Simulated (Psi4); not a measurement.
# MP2/STO-3G (density fitting with def2-universal-jkfit, density fitting for correlation, sweep point 1) run of HBr (hydrogen bromide)

Aim: a structure relaxation of HBr (hydrogen bromide). 

Program for the calculation: Psi4 1.11.

1 further run of the same task is left out (set aside as unsound or not needed).

## Step 1: The molecule

The species is HBr (2 atoms), meant as a singlet with charge 0. SMILES: `Br`. Geometry: relaxed at PBE0-D4/def2-TZVP. The run starts from this shape.

Bond lengths: Br1–H2 1.420 Å.

## Step 2: A geometry optimisation at MP2/STO-3G (density fitting with def2-universal-jkfit, density fitting for correlation, sweep point 1)

calc.in

```
memory 1.6 GB

molecule {
  Br    -0.603220     0.217960    -0.305050
  H      0.603220    -0.217960     0.305050
  units angstrom
  symmetry c1
}

set {
  basis STO-3G
  reference rhf
  puream true
  scf_type df
  num_frozen_docc 9
  g_convergence gau_tight
  geom_maxiter 50
  df_basis_scf def2-universal-jkfit
}

optimize("mp2")
```

The run is started by

```bash
$ psi4 calc.in calc.out -n 1
```

calc.out:

```text
Psi4 1.11 release

gradient() will perform analytic gradient computation.

   => Loading Basis Set <=

    Name: STO-3G
    Role: ORBITAL
    Keyword: BASIS

         ---------------------------------------------------------
                                   SCF
                              RHF Reference
                        1 Threads,   1525 MiB Core
         ---------------------------------------------------------

  ==> Geometry <==

    Molecular point group: c1
    Full point group: C_inf_v

    Geometry (in Angstrom), charge = 0, multiplicity = 1:

       Center              X                  Y                   Z               Mass
    ------------   -----------------  -----------------  -----------------  -----------------
         BR          -0.000000000000     0.000000000000    -0.017911394410    78.918337600000
         H            0.000000000000    -0.000000000000     1.402562375147     1.007825032230

  Running in c1 symmetry.

  Rotational constants: A = ************  B =      8.39568  C =      8.39568 [cm^-1]
  Rotational constants: A = ************  B = 251696.19799  C = 251696.19799 [MHz]
  Nuclear repulsion =   13.038750007487819

  Charge       = 0
  Multiplicity = 1
  Electrons    = 36
  Nalpha       = 18
  Nbeta        = 18

  ==> Algorithm <==

  SCF Algorithm Type is DF.
  DIIS enabled.
  MOM disabled.
  Fractional occupation disabled.
  Guess Type is SAD.
  Energy threshold   = 1.00e-10
  Density threshold  = 1.00e-10
  Integral threshold = 1.00e-12

  ==> Primary Basis <==

  Basis Set: STO-3G
    Blend: STO-3G
    Number of shells: 9
    Number of basis functions: 19
    Number of Cartesian functions: 20
    Spherical Harmonics?: true
    Max angular momentum: 2

   => Loading Basis Set <=

    Name: DEF2-UNIVERSAL-JKFIT
    Role: JKFIT
    Keyword: DF_BASIS_SCF

  ==> Integral Setup <==

  DFHelper Memory: AOs need 0.001 GiB; user supplied 1.118 GiB.
  SCF_SUBTYPE=INCORE selected. In-core MEM_DF algorithm will be used.
  Using in-core AOs.

  ==> MemDFJK: Density-Fitted J/K Matrices <==

    J tasked:                   Yes
    K tasked:                   Yes
    wK tasked:                   No
    Memory [MiB]:              1144
    Algorithm:                 Core
    Schwarz Cutoff:           1E-12
    Mask sparsity (%):       0.0000
    Fitting Condition:        1E-10

   => Auxiliary Basis Set <=

  Basis Set: DEF2-UNIVERSAL-JKFIT
    Blend: DEF2-UNIVERSAL-JKFIT
    Number of shells: 66
    Number of basis functions: 284
    Number of Cartesian functions: 391
    Spherical Harmonics?: true
    Max angular momentum: 5

  Minimum eigenvalue in the overlap matrix is 3.8108402938E-01.
  Reciprocal condition number of the overlap matrix is 2.2551223603E-01.
    Using symmetric orthogonalization.

  ==> Pre-Iterations <==

  SCF Guess: Superposition of Atomic Densities via on-the-fly atomic UHF (no occupation information).

   -------------------------
    Irrep   Nso     Nmo
   -------------------------
     A         19      19
   -------------------------
    Total      19      19
   -------------------------

  ==> Iterations <==

                           Total Energy        Delta E     RMS |[F,P]|

   @DF-RHF iter SAD: -2543.81645457461627   -2.54382e+03   0.00000e+00
   @DF-RHF iter   1: -2545.17665442452198   -1.36020e+00   1.13853e-02 DIIS/ADIIS
   @DF-RHF iter   2: -2545.22782675981762   -5.11723e-02   9.04305e-04 DIIS/ADIIS
   @DF-RHF iter   3: -2545.22814545949132   -3.18700e-04   4.98042e-05 DIIS
   @DF-RHF iter   4: -2545.22814626133459   -8.01843e-07   5.68147e-06 DIIS
   @DF-RHF iter   5: -2545.22814627229218   -1.09576e-08   1.15496e-07 DIIS
   @DF-RHF iter   6: -2545.22814627229718   -5.00222e-12   4.46787e-09 DIIS
   @DF-RHF iter   7: -2545.22814627229764   -4.54747e-13   3.07277e-10 DIIS
   @DF-RHF iter   8: -2545.22814627229491    2.72848e-12   6.97000e-12 DIIS
  Energy and wave function converged.

  ==> Post-Iterations <==

    Orbital Energies [Eh]
    ---------------------

    Doubly Occupied:

       1A   -484.483803     2A    -63.209295     3A    -57.759336
       4A    -57.756919     5A    -57.756919     6A     -9.154691
       7A     -6.906946     8A     -6.893041     9A     -6.893041
      10A     -2.264180    11A     -2.258760    12A     -2.258760
      13A     -2.245091    14A     -2.245091    15A     -0.892028
      16A     -0.487606    17A     -0.333490    18A     -0.333490

    Virtual:

      19A      0.393789

    Final Occupation by Irrep:
              A
    DOCC [    18 ]
    NA   [    18 ]
    NB   [    18 ]

  @DF-RHF Final Energy: -2545.22814627229491

   => Energetics <=

    Nuclear Repulsion Energy =             13.0387500074878186
    One-Electron Energy =               -3588.2688167730689202
    Two-Electron Energy =                1030.0019204932857519
    Total Energy =                      -2545.2281462722949072

Computation Completed

Properties will be evaluated at   0.000000,   0.000000,   0.000000 [a0]

Properties computed using the SCF density matrix

 Multipole Moments:

 ------------------------------------------------------------------------------------
     Multipole            Electronic (a.u.)      Nuclear  (a.u.)        Total (a.u.)
 ------------------------------------------------------------------------------------

[... 2 lines left out ...]
 Dipole Y            :          0.0000000           -0.0000000            0.0000000
[... 62 lines left out ...]
  Reference energy  = -2545.228146272294907
[... 30 lines left out ...]
             Iter  Converged  Remaining    Residual
[... 27 lines left out ...]
	 Reference Energy          =   -2545.2281462722949072 [Eh]
[... 1 line left out ...]
	 Same-Spin Energy          =       0.0000000000000000 [Eh]
[... 1 line left out ...]
	 Correlation Energy        =      -0.0135752404598619 [Eh]
[... 6 lines left out ...]
	 SCS Same-Spin Energy      =       0.0000000000000000 [Eh]
[... 1 line left out ...]
	 SCS Correlation Energy    =      -0.0162902885518343 [Eh]
[... 35 lines left out ...]
	                                 ==> Convergence Check <==
[... 6 lines left out ...]
	   Step    Total Energy     Delta E     Max Force     RMS Force      Max Disp      RMS Disp   ~
[... 94 lines left out ...]
                           Total Energy        Delta E     RMS |[F,P]|
[... 2 lines left out ...]
   @DF-RHF iter   1: -2545.22794048419019   -3.85709e-03   5.62596e-05 DIIS
[... 1 line left out ...]
   @DF-RHF iter   3: -2545.22794160369858   -7.10043e-09   4.38285e-07 DIIS
[... 1 line left out ...]
   @DF-RHF iter   5: -2545.22794160373451    1.36424e-12   1.06627e-09 DIIS
[... 1 line left out ...]
  Energy and wave function converged.
[... 9 lines left out ...]
  @DF-RHF Final Energy: -2545.22794160373405
[... 4 lines left out ...]
    One-Electron Energy =               -3588.0965355200614795
[... 1 line left out ...]
    Total Energy =                      -2545.2279416037345072
[... 15 lines left out ...]
 Dipole Y            :          0.0000000           -0.0000000            0.0000000
[... 24 lines left out ...]
  Reference energy  = -2545.227941603734052
[... 9 lines left out ...]
    CGRSolver converged.
[... 15 lines left out ...]
	 Singles Energy            =      -0.0000000000000000 [Eh]
[... 1 line left out ...]
	 Opposite-Spin Energy      =      -0.0137979948649246 [Eh]
[... 1 line left out ...]
	 Total Energy              =   -2545.2417395985989970 [Eh]
[... 6 lines left out ...]
	 SCS Opposite-Spin Energy  =      -0.0165575938379095 [Eh]
[... 1 line left out ...]
	 SCS Total Energy          =   -2545.2444991975721678 [Eh]
[... 36 lines left out ...]
	Measures of convergence in internal coordinates in au.
[... 6 lines left out ...]
	  Convergence Criteria              o    1.50e-05 *    1.00e-05 *    6.00e-05 *    4.00e-05 *
[... 63 lines left out ...]
   @DF-RHF iter   0: -2545.22951220250206   -2.54523e+03   5.93389e-04
[... 1 line left out ...]
   @DF-RHF iter   2: -2545.22803620338073   -1.55686e-07   2.00155e-06 DIIS
[... 1 line left out ...]
   @DF-RHF iter   4: -2545.22803620438663   -6.82121e-12   5.83494e-09 DIIS
[... 1 line left out ...]
   @DF-RHF iter   6: -2545.22803620438390   -4.54747e-13   3.37618e-11 DIIS
[... 4 lines left out ...]
    Final Occupation by Irrep:
[... 9 lines left out ...]
    Nuclear Repulsion Energy =             12.9749230396153585
[... 1 line left out ...]
    Two-Electron Energy =                1029.9578566500886154
[... 15 lines left out ...]
 Dipole X            :         -0.0000000            0.0000000           -0.0000000
[... 1 line left out ...]
 Dipole Z            :         -0.9628691            1.4730023            0.5101333
[... 27 lines left out ...]
             Iter  Converged  Remaining    Residual
[... 20 lines left out ...]
	 Reference Energy          =   -2545.2280362043838977 [Eh]
[... 1 line left out ...]
	 Same-Spin Energy          =       0.0000000000000000 [Eh]
[... 1 line left out ...]
	 Correlation Energy        =      -0.0137140347553434 [Eh]
[... 6 lines left out ...]
	 SCS Same-Spin Energy      =       0.0000000000000000 [Eh]
[... 1 line left out ...]
	 SCS Correlation Energy    =      -0.0164568417064121 [Eh]
[... 35 lines left out ...]
	                                 ==> Convergence Check <==
[... 6 lines left out ...]
	   Step    Total Energy     Delta E     Max Force     RMS Force      Max Disp      RMS Disp
[... 63 lines left out ...]
                           Total Energy        Delta E     RMS |[F,P]|
[... 1 line left out ...]
   @DF-RHF iter   0: -2545.22805997740261   -2.54523e+03   9.13872e-06
   @DF-RHF iter   1: -2545.22803748709430    2.24903e-05   3.22838e-07 DIIS
   @DF-RHF iter   2: -2545.22803748713113   -3.68345e-11   3.08545e-08 DIIS
   @DF-RHF iter   3: -2545.22803748713068    4.54747e-13   2.47969e-09 DIIS
   @DF-RHF iter   4: -2545.22803748712977    9.09495e-13   8.89485e-11 DIIS
  Energy and wave function converged.

  ==> Post-Iterations <==

    Orbital Energies [Eh]
    ---------------------

    Doubly Occupied:

       1A   -484.483327     2A    -63.208816     3A    -57.758859
       4A    -57.756440     5A    -57.756440     6A     -9.154235
       7A     -6.906449     8A     -6.892604     9A     -6.892604
      10A     -2.263673    11A     -2.258300    12A     -2.258300
      13A     -2.244652    14A     -2.244652    15A     -0.890558
      16A     -0.486384    17A     -0.333174    18A     -0.333174

    Virtual:

      19A      0.389755

    Final Occupation by Irrep:
              A
    DOCC [    18 ]
    NA   [    18 ]
    NB   [    18 ]

  @DF-RHF Final Energy: -2545.22803748712977

   => Energetics <=

    Nuclear Repulsion Energy =             12.9755059579488456
    One-Electron Energy =               -3588.1618034893363074
    Two-Electron Energy =                1029.9582600442579405
    Total Energy =                      -2545.2280374871297681

Computation Completed

Properties will be evaluated at   0.000000,   0.000000,   0.000000 [a0]

Properties computed using the SCF density matrix

 Multipole Moments:

 ------------------------------------------------------------------------------------
     Multipole            Electronic (a.u.)      Nuclear  (a.u.)        Total (a.u.)
 ------------------------------------------------------------------------------------

 L = 1.  Multiply by 2.5417464519 to convert [e a0] to [Debye]
 Dipole X            :         -0.0000000            0.0000000           -0.0000000
 Dipole Y            :          0.0000000           -0.0000000            0.0000000
 Dipole Z            :         -0.9628090            1.4729361            0.5101271
 Magnitude           :                                                    0.5101271

 ------------------------------------------------------------------------------------

	total time  =          0 seconds =       0.00 minutes

  //>>>>>>>>>>>>>>>>>>>>>>>>>>>>>>>>>>>//
  //               DFMP2               //
  //<<<<<<<<<<<<<<<<<<<<<<<<<<<<<<<<<<<//

  ==> Geometry <==

    Molecular point group: c1
    Full point group: C_inf_v

    Geometry (in Angstrom), charge = 0, multiplicity = 1:

       Center              X                  Y                   Z               Mass
    ------------   -----------------  -----------------  -----------------  -----------------
         BR          -0.000000000000     0.000000000000    -0.017998696525    78.918337600000
         H            0.000000000000    -0.000000000000     1.409398619115     1.007825032230

  Nuclear repulsion =   12.975505957948846
  Reference energy  = -2545.228037487129768

  => Iterations <=

             Iter  Converged  Remaining    Residual
  CGR           1          0          1   7.738E-03
  CGR           2          0          1   2.309E-04
  CGR           3          0          1   1.755E-05
  CGR           4          1          0   1.492E-07

    CGRSolver converged.

   => Auxiliary Basis Set <=

  Basis Set: DEF2-UNIVERSAL-JKFIT
    Blend: DEF2-UNIVERSAL-JKFIT
    Number of shells: 66
    Number of basis functions: 284
    Number of Cartesian functions: 391
    Spherical Harmonics?: true
    Max angular momentum: 5

	-----------------------------------------------------------
	 ==================> DF-MP2 Energies <====================
	-----------------------------------------------------------
	 Reference Energy          =   -2545.2280374871297681 [Eh]
	 Singles Energy            =      -0.0000000000000000 [Eh]
	 Same-Spin Energy          =       0.0000000000000000 [Eh]
	 Opposite-Spin Energy      =      -0.0137127527261376 [Eh]
	 Correlation Energy        =      -0.0137127527261376 [Eh]
	 Total Energy              =   -2545.2417502398557190 [Eh]
	-----------------------------------------------------------
	 ================> DF-SCS-MP2 Energies <==================
	-----------------------------------------------------------
	 SCS Same-Spin Scale       =       0.3333333333333333 [-]
	 SCS Opposite-Spin Scale   =       1.2000000000000000 [-]
	 SCS Same-Spin Energy      =       0.0000000000000000 [Eh]
	 SCS Opposite-Spin Energy  =      -0.0164553032713651 [Eh]
	 SCS Correlation Energy    =      -0.0164553032713651 [Eh]
	 SCS Total Energy          =   -2545.2444927904011820 [Eh]
	-----------------------------------------------------------

  -Total Gradient:
     Atom            X                  Y                   Z
    ------   -----------------  -----------------  -----------------
       1       -0.000000000000     0.000000000000    -0.000000637182
       2        0.000000000000    -0.000000000000     0.000000637187

	total time  =          0 seconds =       0.00 minutes

    			-----------------------------------------

    			 OPTKING 3.0: for geometry optimizations

    			        with contributions from

    			-----------------------------------------

	                            ===> Fragment 1 <==

	 Z (Atomic Numbers)          Masses                          Geom
	      35.000000            78.918338         -0.00000000  0.00000000 -0.03401261
	       1.000000             1.007825          0.00000000 -0.00000000  2.66337739

	 - Coordinate -           - BOHR/RAD -       - ANG/DEG -
	 R(1,2)           =         2.697390           1.427397

	        --- Internal Coordinate Step in ANG or DEG, aJ/ANG or AJ/DEG ---
	-------------------------------------------------------------------------------
	           Coordinate      Previous         Force          Change          New
	           ----------      --------        ------          ------        ------
	               R(1,2)       1.42740       -0.00001       -0.00000       1.42740
	-------------------------------------------------------------------------------

	                                 ==> Convergence Check <==

	Measures of convergence in internal coordinates in au.

	Criteria marked as inactive (o), active & met (*), and active & unmet ( ).

	----------------------------------------------------------------------------------------------
	   Step    Total Energy     Delta E     Max Force     RMS Force      Max Disp      RMS Disp
	----------------------------------------------------------------------------------------------
	  Convergence Criteria              o    1.50e-05 *    1.00e-05 *    6.00e-05 *    4.00e-05 *
	----------------------------------------------------------------------------------------------
	     4   -2545.24175024   -7.17e-10 o    6.37e-07 *    6.37e-07 *    1.89e-06 *    1.89e-06 *  ~
	----------------------------------------------------------------------------------------------

Next Geometry in Ang
	Fragment 1 (Ang)

	   Br  -0.0000000000   0.0000000000  -0.0179981969
	    H   0.0000000000  -0.0000000000   1.4093981195

    Final optimized geometry and variables:
    Molecular point group: c1
    Full point group: C_inf_v

    Geometry (in Angstrom), charge = 0, multiplicity = 1:

    BR          -0.000000000000     0.000000000000    -0.017998696525
    H            0.000000000000    -0.000000000000     1.409398619115

    Psi4 run time: 0:00:03.91

[set-up sections that repeat, and orbital energies of the middle runs, are left out above]
```

The script printed:

```text
Optimizer: Optimization complete!
```

Wall time 6 s (1 thread of Intel Xeon at 2.70GHz, shared host); peak memory 0.22 GiB.

Steps, from the record of the run:

```csv
step,energy from the first frame kept (eV),largest force (eV/Å)
0,0.0000,0.2270
1,-0.0005,0.1359
2,-0.0008,0.0021
3,-0.0008,0.0000
```

After the run. Bond lengths: Br1–H2 1.427 Å.

## Step 3: What came out

Level: MP2/STO-3G (density fitting with def2-universal-jkfit, density fitting for correlation, sweep point 1), 9 core orbitals frozen.

| quantity | value |
| --- | --- |
| total energy at the end | -2545.24175 Eh |
| correlation energy (9 core orbitals frozen) | -13.7 mEh |
| bond length | 1.427 Å |

At the final geometry: Bond lengths: Br1–H2 1.427 Å. The optimisation took 4 steps and changed the energy by -0.001 eV.
